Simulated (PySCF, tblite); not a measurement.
# C3H10Si: bond homolysis, EPR parameters, part 4 of 4

tblite 0.8.0 and PySCF 2.14.0. Atoms count from 0. The steps go on from the part before.

## 33. Single point (C3H7 radical): M06/def2-SV(P)

Geometry: PBE0-D3(BJ)/def2-SVP.

The job: settings as JSON, then the geometry in Å.

```
{"job": {"kind": "sp", "xc": "M06", "basis": "def2-SV(P)", "grid": 1}, "charge": 0, "multiplicity": 2}
C     -0.563111     1.349846    -0.709429
C     -0.494214     0.212803     0.242443
C     -1.111161    -1.098289    -0.080339
H     -1.580365     1.793139    -0.755805
H     -0.324260     1.033228    -1.740141
H      0.124308     2.164153    -0.435042
H     -0.204299     0.414316     1.278884
H     -2.219702    -1.062190    -0.022867
H     -0.872248    -1.418166    -1.110032
H     -0.784620    -1.892388     0.607910
```

The program printed:

```text
final grid: 32848 points
cycle   1  E = -118.2300670435  dE =  6.234e-02  |g| = 2.382e-01  |ddm| = 2.023e+00
cycle   2  E = -118.2279695833  dE =  2.097e-03  |g| = 2.611e-01  |ddm| = 5.613e-01
cycle   3  E = -118.2659779103  dE = -3.801e-02  |g| = 1.607e-02  |ddm| = 2.980e-01
cycle   4  E = -118.2662430226  dE = -2.651e-04  |g| = 8.734e-03  |ddm| = 3.272e-02
cycle   5  E = -118.2662901088  dE = -4.709e-05  |g| = 3.230e-03  |ddm| = 1.252e-02
cycle   6  E = -118.2662979924  dE = -7.884e-06  |g| = 1.060e-03  |ddm| = 4.776e-03
cycle   7  E = -118.2662988288  dE = -8.364e-07  |g| = 1.885e-04  |ddm| = 2.364e-03
cycle   8  E = -118.2662988723  dE = -4.353e-08  |g| = 5.327e-05  |ddm| = 4.930e-04
cycle   9  E = -118.2662988766  dE = -4.307e-09  |g| = 1.255e-05  |ddm| = 2.530e-04
converged SCF energy = -118.2662988766
```

Wall time 3.3 s (1 thread of Arm Neoverse N1, shared host).

## 34. Single point (SiH3 radical): M06/def2-SV(P)

Geometry: PBE0-D3(BJ)/def2-SVP.

The job: settings as JSON, then the geometry in Å.

```
{"job": {"kind": "sp", "xc": "M06", "basis": "def2-SV(P)", "grid": 1}, "charge": 0, "multiplicity": 2}
Si     1.690363    -0.289163     0.158618
H      1.913425    -1.394257     1.139241
H      2.470997     0.930487     0.526799
H      1.997615    -0.729758    -1.235611
```

The program printed:

```text
final grid: 13832 points
cycle   1  E = -291.1082315301  dE = -2.131e-01  |g| = 5.894e-02  |ddm| = 1.159e+00
cycle   2  E = -291.1112166719  dE = -2.985e-03  |g| = 2.170e-02  |ddm| = 1.207e-01
cycle   3  E = -291.1115525597  dE = -3.359e-04  |g| = 8.998e-03  |ddm| = 4.530e-02
cycle   4  E = -291.1116103172  dE = -5.776e-05  |g| = 9.380e-04  |ddm| = 1.363e-02
cycle   5  E = -291.1116112882  dE = -9.710e-07  |g| = 2.971e-04  |ddm| = 2.489e-03
cycle   6  E = -291.1116113954  dE = -1.071e-07  |g| = 5.687e-05  |ddm| = 6.363e-04
cycle   7  E = -291.1116113998  dE = -4.434e-09  |g| = 7.778e-06  |ddm| = 1.200e-04
converged SCF energy = -291.1116113998
```

Run time: 0.56 s. Hardware: 1 thread of Arm Neoverse N1, shared host.

## 35. Single point (CH₃ radical): M06/def2-SV(P)

Geometry: PBE0-D3(BJ)/def2-SVP.

The job: settings as JSON, then the geometry in Å.

```
{"job": {"kind": "sp", "xc": "M06", "basis": "def2-SV(P)", "grid": 1}, "charge": 0, "multiplicity": 2}
C     -0.600632     1.543268    -0.907812
H     -1.643419     1.505352    -0.591304
H     -0.263045     0.933817    -1.746609
H      0.104506     2.190498    -0.385474
```

The program printed:

```text
final grid: 12600 points
cycle   1  E = -39.7505534941  dE = -1.685e-01  |g| = 1.137e-01  |ddm| = 1.145e+00
cycle   2  E = -39.7541747249  dE = -3.621e-03  |g| = 9.318e-02  |ddm| = 2.179e-01
cycle   3  E = -39.7592354224  dE = -5.061e-03  |g| = 1.365e-02  |ddm| = 9.627e-02
cycle   4  E = -39.7594045637  dE = -1.691e-04  |g| = 1.547e-03  |ddm| = 2.128e-02
cycle   5  E = -39.7594084120  dE = -3.848e-06  |g| = 2.727e-04  |ddm| = 3.753e-03
cycle   6  E = -39.7594085215  dE = -1.096e-07  |g| = 3.294e-05  |ddm| = 6.513e-04
cycle   7  E = -39.7594085229  dE = -1.376e-09  |g| = 5.519e-06  |ddm| = 7.773e-05
converged SCF energy = -39.7594085229
```

Run time: 0.44 s. Hardware: 1 thread of Arm Neoverse N1, shared host.

## 36. Single point (C₂H₇Si radical): M06/def2-SV(P)

Geometry: PBE0-D3(BJ)/def2-SVP.

The job: settings as JSON, then the geometry in Å.

```
{"job": {"kind": "sp", "xc": "M06", "basis": "def2-SV(P)", "grid": 1}, "charge": 0, "multiplicity": 2}
C     -0.106404    -0.220685     0.539129
C     -1.122335    -1.133376    -0.053599
Si     1.707721    -0.271195     0.168171
H     -0.475796     0.489411     1.290198
H     -1.967649    -0.569448    -0.488651
H     -0.711276    -1.780028    -0.843893
H     -1.567180    -1.793703     0.715207
H      2.406710    -1.374262     0.910407
H      2.356300     1.019522     0.553245
H      1.928859    -0.523952    -1.291988
```

The program printed:

```text
final grid: 34080 points
cycle   1  E = -369.5818234011  dE = -7.954e-02  |g| = 1.867e-01  |ddm| = 1.980e+00
cycle   2  E = -369.5819106566  dE = -8.726e-05  |g| = 2.035e-01  |ddm| = 4.285e-01
cycle   3  E = -369.6054411147  dE = -2.353e-02  |g| = 2.001e-02  |ddm| = 2.348e-01
cycle   4  E = -369.6058162738  dE = -3.752e-04  |g| = 8.530e-03  |ddm| = 3.498e-02
cycle   5  E = -369.6058644932  dE = -4.822e-05  |g| = 4.191e-03  |ddm| = 1.503e-02
cycle   6  E = -369.6058760816  dE = -1.159e-05  |g| = 9.302e-04  |ddm| = 5.333e-03
cycle   7  E = -369.6058767321  dE = -6.504e-07  |g| = 2.439e-04  |ddm| = 1.800e-03
cycle   8  E = -369.6058767741  dE = -4.208e-08  |g| = 7.154e-05  |ddm| = 4.019e-04
cycle   9  E = -369.6058767787  dE = -4.545e-09  |g| = 2.158e-05  |ddm| = 1.293e-04
converged SCF energy = -369.6058767787
```

It took 3.6 s on 1 thread of Arm Neoverse N1, shared host.

## 37. Single point (C₃H₉Si radical, C[C](C)[SiH3]): M06/def2-SV(P)

Geometry: PBE0-D3(BJ)/def2-SVP.

The job: settings as JSON, then the geometry in Å.

```
{"job": {"kind": "sp", "xc": "M06", "basis": "def2-SV(P)", "grid": 1}, "charge": 0, "multiplicity": 2}
C     -0.544797     1.288943    -0.822101
C     -0.082411    -0.005490    -0.239392
C     -1.084301    -1.110529    -0.177674
Si     1.690849    -0.275222     0.240654
H     -1.451042     1.657780    -0.305554
H     -0.831075     1.168639    -1.885616
H      0.215050     2.083043    -0.773778
H     -2.002374    -0.787457     0.348493
H     -1.408480    -1.412823    -1.193096
H     -0.706784    -2.011239     0.328771
H      1.782856    -1.300109     1.328216
H      2.302236     1.008914     0.708556
H      2.530875    -0.771248    -0.903503
```

The program printed:

```text
final grid: 44200 points
cycle   1  E = -408.8240204145  dE =  3.920e-02  |g| = 2.348e-01  |ddm| = 2.303e+00
cycle   2  E = -408.8196112944  dE =  4.409e-03  |g| = 2.646e-01  |ddm| = 5.826e-01
cycle   3  E = -408.8590728177  dE = -3.946e-02  |g| = 2.618e-02  |ddm| = 3.445e-01
cycle   4  E = -408.8594761950  dE = -4.034e-04  |g| = 1.692e-02  |ddm| = 4.196e-02
cycle   5  E = -408.8596409334  dE = -1.647e-04  |g| = 3.728e-03  |ddm| = 2.398e-02
cycle   6  E = -408.8596531810  dE = -1.225e-05  |g| = 1.296e-03  |ddm| = 7.394e-03
cycle   7  E = -408.8596545053  dE = -1.324e-06  |g| = 3.210e-04  |ddm| = 2.923e-03
cycle   8  E = -408.8596545853  dE = -8.005e-08  |g| = 9.631e-05  |ddm| = 5.974e-04
cycle   9  E = -408.8596545929  dE = -7.560e-09  |g| = 2.693e-05  |ddm| = 1.746e-04
converged SCF energy = -408.8596545929
```

Wall time 6.7 s (1 thread of Arm Neoverse N1, shared host).

## 38. Bond homolysis: M06/def2-SV(P)

This step combines the energies above: geometries from PBE0-D3(BJ)/def2-SVP, zero-point and thermal terms from GFN2-xTB.

The job: settings as JSON, then the geometry in Å.

```
{"job": {"kind": "bd", "cap": 8, "geom": {"xc": "PBE0", "basis": "def2-SVP", "d3": "d3bj", "grid": 1}, "level": {"xc": "M06", "basis": "def2-SV(P)", "grid": 1}}, "charge": 0, "multiplicity": 1}
C     -0.537733     1.312353    -0.709450
C     -0.214640     0.145102     0.222517
C     -1.075277    -1.080760    -0.080959
Si     1.631116    -0.282914     0.173125
H     -1.606158     1.580348    -0.652582
H     -0.322689     1.056498    -1.760428
H      0.043994     2.214170    -0.462587
H     -0.414571     0.462981     1.263036
H     -2.148781    -0.837104    -0.011334
H     -0.892810    -1.454800    -1.102213
H     -0.877978    -1.910340     0.615867
H      1.945440    -1.379903     1.141900
H      2.461804     0.913069     0.519753
H      2.014195    -0.741935    -1.200464
```

Output (the driver's rows laid out field by field):

```text
homolysis bond by bond, M06/def2-SV(P) // PBE0-D3(BJ)/def2-SVP

row 1
  atoms                   3 11
  elements                Si H
  length                  1.4969
  fragments               formula C3H9Si, charge 0, multiplicity 2, smiles CC(C)[SiH2], kept yes, pieces 1, point_group C1, largest_spin Si 0.96; formula H, charge 0, multiplicity 2, smiles [H], kept yes, pieces 1
  electronic              405.36
  zero_kelvin             382.32
  enthalpy                388.13
  free_energy             352.88

row 2
  atoms                   0 4
  elements                C H
  length                  1.103
  fragments               formula C3H9Si, charge 0, multiplicity 2, smiles [CH2][C@@H](C)[SiH3], kept yes, pieces 1, point_group C1, largest_spin C 0.981; formula H, charge 0, multiplicity 2, smiles [H], kept yes, pieces 1
  electronic              434.31
  zero_kelvin             395.15
  enthalpy                402.03
  free_energy             365.28

row 3
  atoms                   1 3
  elements                C Si
  length                  1.8954
  fragments               formula C3H7, charge 0, multiplicity 2, smiles C[CH]C, kept yes, pieces 1, point_group Cs, largest_spin C 0.962; formula H3Si, charge 0, multiplicity 2, smiles [SiH3], kept yes, pieces 1, point_group C3v, largest_spin Si 1.007
  electronic              346.76
  zero_kelvin             323.37
  enthalpy                330.3
  free_energy             274.63

row 4
  atoms                   0 1
  elements                C C
  length                  1.5282
  fragments               formula CH3, charge 0, multiplicity 2, smiles [CH3], kept yes, pieces 1, point_group D3h, largest_spin C 1.11; formula C2H7Si, charge 0, multiplicity 2, smiles C[CH][SiH3], kept yes, pieces 1, point_group C1, largest_spin C 0.97
  electronic              379.91
  zero_kelvin             344.95
  enthalpy                353.31
  free_energy             299.12

row 5
  atoms                   1 7
  elements                C H
  length                  1.1062
  fragments               formula C3H9Si, charge 0, multiplicity 2, smiles C[C](C)[SiH3], kept yes, pieces 1, point_group Cs, largest_spin C 0.9; formula H, charge 0, multiplicity 2, smiles [H], kept yes, pieces 1
  electronic              400.32
  zero_kelvin             362.21
  enthalpy                370.25
  free_energy             329.55
```

Run time: 33 s. Hardware: 1 thread of Arm Neoverse N1, shared host.

Dissociation energies (kJ/mol, gas phase, 298 K for the thermal columns):

```tsv
bond	fragments	electronic	enthalpy	free energy
Si3–H11	CC(C)[SiH2] + [H]	405.4	388.1	352.9
C0–H4	[CH2][C@@H](C)[SiH3] + [H]	434.3	402.0	365.3
C1–Si3	C[CH]C + [SiH3]	346.8	330.3	274.6
C0–C1	[CH3] + C[CH][SiH3]	379.9	353.3	299.1
C1–H7	C[C](C)[SiH3] + [H]	400.3	370.2	329.6
```

## 39. What came out

The summary covers parts 1 to 4.

| quantity | value |
| --- | --- |
| strongest single infrared mode (GFN2-xTB) | 2257 cm⁻¹, 437 km/mol |
| zero-point energy (GFN2-xTB) | 73.1 kcal/mol |
| point group | Cs |
| rotational constants (main isotopes) | 7.38, 4.11, 2.97 GHz |
| bond enthalpy (ΔH), Si3–H11 (M06-2X/def2-TZVP) | 376.0 kJ/mol |
| bond enthalpy (ΔH), C0–H4 (M06-2X/def2-TZVP) | 407.8 kJ/mol |
| bond enthalpy (ΔH), C1–Si3 (M06-2X/def2-TZVP) | 331.6 kJ/mol |
| bond enthalpy (ΔH), C0–C1 (M06-2X/def2-TZVP) | 352.5 kJ/mol |
| bond enthalpy (ΔH), C1–H7 (M06-2X/def2-TZVP) | 385.1 kJ/mol |
| bond enthalpy (ΔH), Si3–H11 (M06/def2-SV(P)) | 388.1 kJ/mol |
| bond enthalpy (ΔH), C0–H4 (M06/def2-SV(P)) | 402.0 kJ/mol |

What this shows: All 36 modes are real, so the xTB geometry is a minimum. Unscaled tight-binding wavenumbers are off by several per cent, some by more. Its intensities can rank the bands wrongly. Over 3 steps the energy fell by 0.070 eV; of the close pairs, Si3–H13 changed most, 1.465 to 1.498 Å (PBE0/def2-SVP). No frequency check was run at this level, so the end point may be a saddle. At M06-2X/def2-TZVP the bond enthalpy (ΔH) runs from 331.6 kJ/mol (C1–Si3) to 407.8 kJ/mol (C0–H4). At M06/def2-SV(P) the bond enthalpy (ΔH) runs from 330.3 kJ/mol (C1–Si3) to 402.0 kJ/mol (C0–H4).
